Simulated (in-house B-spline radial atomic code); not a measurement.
**Ra⁴⁺: density, ELF and screening along the radius**

How do the shells of Ra⁴⁺ show in real space, and how much do the settings move them?

Method: several methods, spin-polarised, as named in each step; spherical all-electron atom at the radial basis limit. Code: in-house B-spline radial atomic code version 1.

**1. The system**

* element: radium (Z = 88)
* charge: +4
* electrons: 84
* configuration: [Xe] 4f14 5d10 6s2 6p4
* nucleus: point (non-relativistic runs) or finite (X2C runs)

The outer shells:

[Xe] 4f14 5d10 6s2 6p4
```
[Xe] core
4f [↑↓][↑↓][↑↓][↑↓][↑↓][↑↓][↑↓]
5d [↑↓][↑↓][↑↓][↑↓][↑↓]
6s [↑↓]
6p [↑↓][↑ ][↑ ]
```

Where spins are not typed, each open shell is filled with up spins first.

**2. LDA (VWN5), non-rel.**

Input settings:

```ini
Z = 88
electrons = 84.0
configuration = [Xe] 4f14 5d10 6s2 6p4
hamiltonian = nr
method = lda,vwn
spin_polarised = True
```

Started as:

```bash
> python run_scf.py task.json out
```

One command runs all members of the session, one after another, from task.json.

Results of the run (chosen fields of its result record, rounded):

```text
{
  "status": "converged",
  "scf [iteration, energy, orbital gradient]": [
    [1, -23077.1337404, 0.938],
    [2, -23080.6888248, 0.449],
    [3, -23085.2690886, 0.0532],
    [4, -23085.3340429, 0.0164],
    [5, -23085.3386308, 0.00513],
    [6, -23085.3393425, 0.00118],
    [7, -23085.3393605, 0.000372],
    [8, -23085.3393635, 3.45e-06],
    [9, -23085.3393635, 2.86e-07]
  ],
  "energy [hartree]": {"total": -23085.3393635, "kinetic": 23078.6131578, "nuclear": -54702.1968044, "coulomb": 8932.78626043, "xc": -394.541977307},
  "orbitals [hartree, bohr; first row names the columns]": [
    ["name", "occ", "eps", "<r>", "<r^2>", "<1/r>", "r_max", "density_at_nucleus", "spin_orbit_zeta"],
    ["1s up", 1.0, -3364.0807, 0.017197, 0.00039508, 87.401, 0.011418, 213970.0, "-"],
    ["1s down", 1.0, -3364.0781, 0.017197, 0.00039508, 87.401, 0.011418, 213970.0, "-"],
    ["2s up", 1.0, -578.43805, 0.072103, 0.006089, 20.681, 0.06186, 23924.0, "-"],
    ["2s down", 1.0, -578.43668, 0.072103, 0.0060889, 20.681, 0.06186, 23924.0, "-"],
    ["2p up", 3.0, -558.85134, 0.060822, 0.0044747, 20.73, 0.047881, "-", 55.923],
    ["2p down", 3.0, -558.84929, 0.060822, 0.0044747, 20.73, 0.047881, "-", 55.922],
    ["3s up", 1.0, -143.96597, 0.18025, 0.036988, 8.1029, 0.16776, 5478.1, "-"],
    ["3s down", 1.0, -143.96429, 0.18025, 0.036988, 8.1029, 0.16776, 5478.1, "-"],
    ["3p up", 3.0, -134.45721, 0.17111, 0.033816, 8.0678, 0.15729, "-", 12.478],
    ["3p down", 3.0, -134.4553, 0.17111, 0.033816, 8.0678, 0.15729, "-", 12.478],
    ["3d up", 5.0, -116.64069, 0.14856, 0.025705, 8.0144, 0.12279, "-", 2.0604],
    ["3d down", 5.0, -116.63889, 0.14856, 0.025705, 8.0144, 0.12279, "-", 2.0604],
    ["4s up", 1.0, -35.855678, 0.38845, 0.1697, 3.6289, 0.36834, 1432.7, "-"],
    ["4s down", 1.0, -35.852769, 0.38844, 0.16969, 3.6289, 0.36834, 1432.7, "-"],
    ["4p up", 3.0, -31.551316, 0.38887, 0.17129, 3.5508, 0.3655, "-", 3.1296],
    ["4p down", 3.0, -31.548259, 0.38886, 0.17127, 3.5509, 0.3655, "-", 3.1297],
    ["4d up", 5.0, -23.538191, 0.38755, 0.17263, 3.3925, 0.3539, "-", 0.46572],
    ["4d down", 5.0, -23.535043, 0.38753, 0.17261, 3.3927, 0.3539, "-", 0.46575],
    ["5s up", 1.0, -8.4573075, 0.81997, 0.75085, 1.6439, 0.77173, 345.66, "-"],
    ["5s down", 1.0, -8.4495759, 0.81965, 0.75013, 1.6443, 0.77178, 345.78, "-"],
    ["5p up", 3.0, -6.8638131, 0.86168, 0.83296, 1.5505, 0.80039, "-", 0.69614],
    ["5p down", 3.0, -6.855284, 0.86103, 0.83145, 1.5514, 0.80041, "-", 0.69684],
    ["4f up", 7.0, -12.51108, 0.38058, 0.17013, 3.1317, 0.30384, "-", 0.090883],
    ["4f down", 7.0, -12.507887, 0.38055, 0.17009, 3.1319, 0.30383, "-", 0.090897],
    ["5d up", 5.0, -4.1313927, 0.98221, 1.0958, 1.3365, 0.87744, "-", 0.081861],
    ["5d down", 5.0, -4.1188249, 0.97963, 1.0894, 1.3395, 0.87709, "-", 0.082242],
    ["6s up", 1.0, -2.2867931, 1.8005, 3.599, 0.71476, 1.6731, 68.69, "-"],
    ["6s down", 1.0, -2.2362316, 1.7989, 3.5972, 0.71668, 1.6671, 69.355, "-"],
    ["6p up", 3.0, -1.8326833, 1.9875, 4.3944, 0.64357, 1.8301, "-", 0.12429],
    ["6p down", 1.0, -1.7814059, 1.9928, 4.4247, 0.64274, 1.8267, "-", 0.12424]
  ],
  "sum_r [bohr^k]": {"-1": 621.6159, "1": 43.90128, "2": 48.27254},
  "density_at_nucleus [bohr^-3]": 490436.3,
  "spin_density_at_nucleus [bohr^-3]": -0.929605,
  "mass_velocity [hartree]": -5133.628,
  "darwin [hartree]": 3610.072,
  "radius_at_0.001 [bohr]": 3.639,
  "radius_enclosing_fraction [bohr]": {"0.5": 0.3418, "0.9": 1.219, "0.99": 2.587},
  "slater [hartree]": {
    "F0(6s up,6s up)": 0.49896,
    "F0(6s up,6s down)": 0.49917,
    "F0(6s up,6p up)": 0.47324,
    "G1(6s up,6p up)": 0.32649,
    "F0(6s up,6p down)": 0.47259,
    "F0(6s down,6s down)": 0.49938,
    "F0(6s down,6p up)": 0.47338,
    "F0(6s down,6p down)": 0.47272,
    "G1(6s down,6p down)": 0.32532,
    "F0(6p up,6p up)": 0.45215,
    "F2(6p up,6p up)": 0.25031,
    "F0(6p up,6p down)": 0.45155,
    "F2(6p up,6p down)": 0.24962,
    "F0(6p down,6p down)": 0.45096,
    "F2(6p down,6p down)": 0.24894
  }
}
```

Run time: 0.25 s. Hardware: 1 thread, shared host.

radius_at_0.001 is where the density falls to 0.001 electrons per bohr³.

The record's radial tables, every 2nd point:

| r (bohr) | 4πr²n (1/bohr) | ELF | screened charge r·V (e) | reduced gradient s | 4πr²(n↑−n↓) |
| --- | --- | --- | --- | --- | --- |
| 0.00318 | 35.64 | 0.9982 | 86.05 | 0.4328 | 0.00001 |
| 0.00493 | 63.08 | 0.9959 | 85.02 | 0.4763 | 0.0002581 |
| 0.00766 | 95.03 | 0.9852 | 83.48 | 0.5467 | 0.001538 |
| 0.0119 | 113.5 | 0.9088 | 81.28 | 0.6447 | 0.006537 |
| 0.0184 | 107.8 | 0.5210 | 78.22 | 0.6620 | 0.02051 |
| 0.0286 | 113.7 | 0.3632 | 73.91 | 0.3566 | 0.04236 |
| 0.0444 | 155.3 | 0.6853 | 68.05 | 0.2998 | 0.03583 |
| 0.0690 | 149.4 | 0.5345 | 60.58 | 0.4342 | -0.004054 |
| 0.107 | 144.6 | 0.4758 | 51.51 | 0.2291 | 0.06887 |
| 0.166 | 138.2 | 0.6275 | 41.21 | 0.4074 | 0.02467 |
| 0.258 | 100.5 | 0.3951 | 30.50 | 0.1836 | 0.1162 |
| 0.400 | 93.96 | 0.7034 | 20.55 | 0.4221 | 0.02838 |
| 0.621 | 34.91 | 0.2919 | 13.37 | 0.3935 | 0.3467 |
| 0.965 | 24.33 | 0.6901 | 8.148 | 0.5351 | -0.006064 |
| 1.50 | 7.687 | 0.3082 | 5.390 | 0.6576 | 1.108 |
| 2.32 | 2.925 | 0.7787 | 4.212 | 1.126 | 1.027 |
| 3.61 | 0.1792 | 0.1828 | 4.006 | 4.910 | 0.07134 |
| 5.60 | 0.0005904 | 0.0001650 | 4.000 | 48.42 | 0.0002315 |

**3. PBE, non-rel.**

The settings differ from step 2 so:

```diff
@@ -4,3 +4,3 @@
 hamiltonian = nr
-method = lda,vwn
+method = pbe,pbe
 spin_polarised = True
```

Main fields:

```text
{
  "status": "converged",
  "iterations": 9,
  "energy [hartree]": {"total": -23094.859965, "kinetic": 23090.0475598, "nuclear": -54714.2540939, "coulomb": 8933.48182182, "xc": -404.135252721},
  "orbitals [hartree, bohr; first row names the columns]": [
    ["name", "occ", "eps", "<r>"],
    ["1s up", 1.0, -3366.1835, 0.017189],
    ["1s down", 1.0, -3366.1811, 0.017189],
    ["2s up", 1.0, -578.71197, 0.072075],
    ["2s down", 1.0, -578.71092, 0.072074],
    ["2p up", 3.0, -558.97033, 0.060812],
    ["2p down", 3.0, -558.96839, 0.060812],
    ["3s up", 1.0, -144.02265, 0.18015],
    ["3s down", 1.0, -144.02126, 0.18015],
    ["3p up", 3.0, -134.47195, 0.17105],
    ["3p down", 3.0, -134.47019, 0.17105],
    ["3d up", 5.0, -116.63647, 0.14853],
    ["3d down", 5.0, -116.63479, 0.14853],
    ["4s up", 1.0, -35.899612, 0.38801],
    ["4s down", 1.0, -35.896973, 0.388],
    ["4p up", 3.0, -31.575005, 0.38853],
    ["4p down", 3.0, -31.572151, 0.38851],
    ["4d up", 5.0, -23.540918, 0.38732],
    ["4d down", 5.0, -23.537917, 0.3873],
    ["5s up", 1.0, -8.4599207, 0.82003],
    ["5s down", 1.0, -8.4528124, 0.81988],
    ["5p up", 3.0, -6.8624334, 0.86167],
    ["5p down", 3.0, -6.8549759, 0.86116],
    ["4f up", 7.0, -12.495407, 0.38051],
    ["4f down", 7.0, -12.492304, 0.38046],
    ["5d up", 5.0, -4.1253907, 0.98181],
    ["5d down", 5.0, -4.1143034, 0.97894],
    ["6s up", 1.0, -2.2797107, 1.8049],
    ["6s down", 1.0, -2.2183501, 1.8016],
    ["6p up", 3.0, -1.8279694, 1.9908],
    ["6p down", 1.0, -1.7647435, 1.9968]
  ],
  "sum_r [bohr^k]": {"-1": 621.7529, "1": 43.91027, "2": 48.32564}
}
```

Wall time 0.14 s (1 thread, shared host).

The record's radial tables, every 4th point:

| r (bohr) | 4πr²n (1/bohr) | ELF | screened charge r·V (e) | reduced gradient s | 4πr²(n↑−n↓) |
| --- | --- | --- | --- | --- | --- |
| 0.00318 | 35.68 | 0.9982 | 86.05 | 0.4329 | -0.00001 |
| 0.00766 | 95.11 | 0.9852 | 83.48 | 0.5468 | 0.001473 |
| 0.0185 | 107.7 | 0.5146 | 78.18 | 0.6606 | 0.02040 |
| 0.0445 | 155.6 | 0.6865 | 68.02 | 0.3004 | 0.03500 |
| 0.107 | 144.6 | 0.4758 | 51.51 | 0.2286 | 0.06792 |
| 0.258 | 100.5 | 0.3947 | 30.50 | 0.1825 | 0.1144 |
| 0.622 | 34.73 | 0.2911 | 13.35 | 0.3901 | 0.3457 |
| 1.50 | 7.637 | 0.3034 | 5.394 | 0.6560 | 1.097 |
| 3.61 | 0.1820 | 0.1853 | 4.006 | 4.824 | 0.07155 |

**4. Hartree-Fock, non-rel.**

The settings differ from step 3 so:

```diff
@@ -4,3 +4,3 @@
 hamiltonian = nr
-method = pbe,pbe
+method = hf
 spin_polarised = True
```

Main fields:

```text
{
  "status": "converged",
  "iterations": 10,
  "energy [hartree]": {"total": -23091.1168417, "kinetic": 23091.1167226, "nuclear": -54714.1429003, "coulomb": 8932.15988231, "exact_exchange": -400.250546318},
  "orbitals [hartree, bohr; first row names the columns]": [
    ["name", "occ", "eps", "<r>"],
    ["1s up", 1.0, -3390.2577, 0.017189],
    ["1s down", 1.0, -3390.2525, 0.017189],
    ["2s up", 1.0, -589.05331, 0.07204],
    ["2s down", 1.0, -589.05092, 0.07204],
    ["2p up", 3.0, -568.25354, 0.060846],
    ["2p down", 3.0, -568.24904, 0.060847],
    ["3s up", 1.0, -149.17791, 0.17986],
    ["3s down", 1.0, -149.17377, 0.17986],
    ["3p up", 3.0, -139.10567, 0.17098],
    ["3p down", 3.0, -139.09934, 0.17098],
    ["3d up", 5.0, -120.53522, 0.14865],
    ["3d down", 5.0, -120.5324, 0.14865],
    ["4s up", 1.0, -38.645343, 0.38618],
    ["4s down", 1.0, -38.63658, 0.38618],
    ["4p up", 3.0, -34.026266, 0.38698],
    ["4p down", 3.0, -34.015079, 0.38703],
    ["4d up", 5.0, -25.500789, 0.386],
    ["4d down", 5.0, -25.495008, 0.38597],
    ["5s up", 1.0, -9.5486729, 0.82048],
    ["5s down", 1.0, -9.5255796, 0.82095],
    ["5p up", 3.0, -7.7440306, 0.86232],
    ["5p down", 3.0, -7.718334, 0.86366],
    ["4f up", 7.0, -13.732709, 0.37977],
    ["4f down", 7.0, -13.72878, 0.37973],
    ["5d up", 5.0, -4.5838651, 0.98259],
    ["5d down", 5.0, -4.5656578, 0.9775],
    ["6s up", 1.0, -2.6048891, 1.8287],
    ["6s down", 1.0, -2.3852707, 1.8292],
    ["6p up", 3.0, -2.0173554, 2.0064],
    ["6p down", 1.0, -1.91388, 2.0242]
  ],
  "sum_r [bohr^k]": {"-1": 621.7516, "1": 44.00748, "2": 48.77002}
}
```

Run time: 0.19 s. Hardware: 1 thread, shared host.

Fields along the radius, from the same record (one point in 4):

| r (bohr) | 4πr²n (1/bohr) | ELF | screened charge r·V (e) | reduced gradient s | 4πr²(n↑−n↓) |
| --- | --- | --- | --- | --- | --- |
| 0.00319 | 35.84 | 0.9982 | 86.04 | 0.4329 | 0.00007 |
| 0.00770 | 95.48 | 0.9850 | 83.46 | 0.5477 | 0.001698 |
| 0.0186 | 107.5 | 0.5085 | 78.14 | 0.6593 | 0.02080 |
| 0.0448 | 156.1 | 0.6899 | 67.92 | 0.3025 | 0.03435 |
| 0.108 | 145.3 | 0.4843 | 51.30 | 0.2261 | 0.06757 |
| 0.261 | 101.1 | 0.4077 | 30.21 | 0.1738 | 0.1167 |
| 0.629 | 34.10 | 0.2934 | 13.21 | 0.3748 | 0.3535 |
| 1.52 | 7.324 | 0.2970 | 5.368 | 0.6539 | 1.150 |
| 3.66 | 0.1728 | 0.1785 | 4.005 | 4.965 | 0.06354 |

**5. LDA (VWN5), X2C**

Input settings:

```ini
Z = 88
electrons = 84.0
configuration = [Xe] 4f14 5d10 6s2 6p4
hamiltonian = x2c
method = lda,vwn
spin_polarised = True
nucleus = fermi
rms_radius = 5.7211
mass_number = 226
atomic_mass = 226.025408186
speed_of_light = 137.035999084
```

Main fields:

```text
{
  "status": "converged",
  "iterations": 9,
  "energy [hartree]": {"total": -24963.7246276, "kinetic": 29900.4766796, "nuclear": -63770.2872084, "coulomb": 9338.18858365, "xc": -432.102682537},
  "orbitals [hartree, bohr; first row names the columns]": [
    ["name", "occ", "eps", "<r>"],
    ["1s up", 1.0, -3808.9094, 0.013663],
    ["1s down", 1.0, -3808.9064, 0.013663],
    ["2s up", 1.0, -701.0044, 0.060275],
    ["2s down", 1.0, -701.00284, 0.060275],
    ["2p up", 3.0, -595.44514, 0.055631],
    ["2p down", 3.0, -595.44285, 0.055631],
    ["3s up", 1.0, -174.96509, 0.15734],
    ["3s down", 1.0, -174.96326, 0.15734],
    ["3p up", 3.0, -145.13462, 0.16007],
    ["3p down", 3.0, -145.1326, 0.16007],
    ["3d up", 5.0, -115.56947, 0.14624],
    ["3d down", 5.0, -115.5676, 0.14624],
    ["4s up", 1.0, -43.941486, 0.34414],
    ["4s down", 1.0, -43.93867, 0.34414],
    ["4p up", 3.0, -34.10617, 0.36763],
    ["4p down", 3.0, -34.103139, 0.36762],
    ["4d up", 5.0, -23.076708, 0.38458],
    ["4d down", 5.0, -23.073412, 0.38456],
    ["5s up", 1.0, -10.244587, 0.73201],
    ["5s down", 1.0, -10.237303, 0.7319],
    ["5p up", 3.0, -7.2722732, 0.82263],
    ["5p down", 3.0, -7.2640375, 0.82207],
    ["4f up", 7.0, -11.39107, 0.38798],
    ["4f down", 7.0, -11.387608, 0.38794],
    ["5d up", 5.0, -3.9072733, 0.9936],
    ["5d down", 5.0, -3.8930483, 0.9904],
    ["6s up", 1.0, -2.6005104, 1.6251],
    ["6s down", 1.0, -2.5521714, 1.6203],
    ["6p up", 3.0, -1.8740125, 1.9284],
    ["6p down", 1.0, -1.8210974, 1.9326]
  ],
  "sum_r [bohr^k]": {"-1": 759.5301, "1": 42.67152, "2": 45.31023}
}
```

Run time: 0.16 s. Hardware: 1 thread, shared host.

The record's radial tables, every 4th point:

| r (bohr) | 4πr²n (1/bohr) | ELF | screened charge r·V (e) | reduced gradient s | 4πr²(n↑−n↓) |
| --- | --- | --- | --- | --- | --- |
| 0.00315 | 89.64 | 0.9981 | 85.74 | 0.7139 | 0.0001000 |
| 0.00758 | 132.6 | 0.9640 | 83.01 | 0.7277 | 0.004175 |
| 0.0182 | 109.8 | 0.3378 | 77.63 | 0.6000 | 0.03192 |
| 0.0437 | 170.5 | 0.7426 | 67.45 | 0.3754 | 0.02845 |
| 0.105 | 151.9 | 0.5494 | 51.19 | 0.2044 | 0.07967 |
| 0.253 | 101.1 | 0.4241 | 30.49 | 0.1608 | 0.1366 |
| 0.607 | 37.73 | 0.3430 | 13.34 | 0.4020 | 0.3729 |
| 1.46 | 8.618 | 0.3948 | 5.330 | 0.6591 | 1.171 |
| 3.50 | 0.1775 | 0.1477 | 4.006 | 4.873 | 0.07752 |

**6. Results**

| run | total energy (hartree) | highest level (eV) | radius holding 50 / 90 / 99 % (bohr) | radius at n = 0.001 (bohr) | ELF minima on the full grid (bohr) |
| --- | --- | --- | --- | --- | --- |
| LDA (VWN5), non-rel. | -23085.3394 | -48.475 | 0.342 / 1.22 / 2.59 | 3.64 | 0.023, 0.086, 0.21, 0.62, 1.5 |
| PBE, non-rel. | -23094.8600 | -48.021 | 0.342 / 1.22 / 2.59 | 3.64 | 0.023, 0.086, 0.21, 0.62, 1.5 |
| Hartree-Fock, non-rel. | -23091.1168 | -52.079 | 0.342 / 1.22 / 2.61 | 3.67 | 0.023, 0.087, 0.21, 0.63, 1.5 |
| LDA (VWN5), X2C | -24963.7246 | -49.555 | 0.335 / 1.20 / 2.48 | 3.54 | 0.018, 0.084, 0.20, 0.61, 1.5 |

In the first run ELF has 5 minima on the grid, which mark the borders between shells. On the record's full grid the screened charge (r times the electrostatic potential) falls from 87.9 near the nucleus to 4.00 at 7.0 bohr; far out it tends to the net charge, 4. The radius that holds 99 % of the electrons runs from 2.48 bohr (LDA (VWN5), X2C) to 2.61 bohr (Hartree-Fock, non-rel.). The grid is coarse (about 25 % a step), so the places of minima are rough. For X2C runs ELF uses the non-relativistic kinetic energy density, and the fields carry no picture-change correction.

Members of this set that are not shown: 6 used exact exchange with fractional occupations of an open shell, which is unsound here.
